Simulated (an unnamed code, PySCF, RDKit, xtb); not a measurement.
**Isomers of C6H11Cl, a sample narrowed down**

Which of a sample of isomers of C6H11Cl is the most stable in the gas at 298.15 K, and what are its properties? The sample is small against all isomers, and the most stable one of this formula need not be in it.

The funnel: GFN2-xTB relaxations, single points with a density functional, relaxations at B3LYP/def2-SVP, harmonic vibrations (at GFN2-xTB), and a last energy at a higher level. All values are calculated.

**1. Possible bonding patterns**

Isomers were taken from a list of plausible structures; this is a sample, not all of them. That gives 14 candidates.

| label | SMILES | spin |
| --- | --- | --- |
| c213 | C=CC[C@H](Cl)CC | singlet |
| c245 | C=C[C@H](CC)CCl | singlet |
| c393 | C=C(CC)[C@H](C)Cl | singlet |
| c422 | CC1(Cl)CCCC1 | singlet |
| c424 | C/C(=C\Cl)C(C)C | singlet |
| c458 | CCC[C@@H]1C[C@@H]1Cl | singlet |
| c472 | CC(C)C1(Cl)CC1 | singlet |
| c506 | ClCCC1CCC1 | singlet |
| c522 | C/C=C/C(C)(C)Cl | singlet |
| c727 | CCCC/C=C\Cl | singlet |
| c765 | CC[C@H](C)/C=C/Cl | singlet |
| c768 | ClC1CCCCC1 | singlet |
| c784 | C[C@H]1C[C@](C)(Cl)C1 | singlet |
| c846 | CC/C(C)=C(\C)Cl | singlet |

Candidates are built by distance geometry, with a force field where one applies, in up to four conformers (letters a to d).

Q: Predict the outcome of this search (final energies at CCSD(T)/def2-SVP + MP2/def2-TZVPP - MP2/def2-SVP).

| quantity | value |
| --- | --- |
| lowest structure found | CC1(Cl)CCCC1, singlet |
| next finalist | ClC1CCCCC1, singlet, 5.4 kcal/mol higher in G |
| share at equilibrium, among the finalists | 100.0 % |
| dipole moment (PBE0/def2-SVPD) | 2.39 D |
| HOMO energy (PBE0/def2-SVPD) | -8.16 eV |
| LUMO energy (PBE0/def2-SVPD) | 0.30 eV |
| HOMO–LUMO gap (PBE0/def2-SVPD) | 8.45 eV |
| lowest excitation (TD-PBE0/def2-SVPD) | 6.87 eV (f = 0.002) |
| strongest of the states computed, same level | 7.69 eV (f = 0.034) |
| lowest triplet excitation, same level, Tamm-Dancoff | 6.19 eV |
| vertical ionisation energy | 10.20 eV |
| vertical electron affinity | -1.47 eV (unbound: the value depends on the basis) |
| vertical triplet less singlet | +6.30 eV |

The search ends on `CC1(Cl)CCCC1`. Among the finalists first place is clear (5.4 kcal/mol); structures outside the list aren't covered. GFN2-xTB, HF/STO-3G, r2SCAN-D4/def2-SVP, B3LYP/def2-SVP, HF/def2-SVP and MP2/def2-SVP already put its bonding pattern lowest among the structures in one piece. 14 minima inside the window were never screened. The search is not exhaustive (a finite list of starts, one conformer a finalist), so a lower isomer can't be ruled out. Only 14 drawn patterns were tried, so whole families of isomers are missing, and the result ranks this sample alone. The lowest isomer need not be the one that is made and kept in a bottle, which depends on barriers.

Hardware: 95 of the runs behind this (inputs of 18 atoms), on 4 threads of Arm Neoverse V1. One program was a development build of the unnamed code.
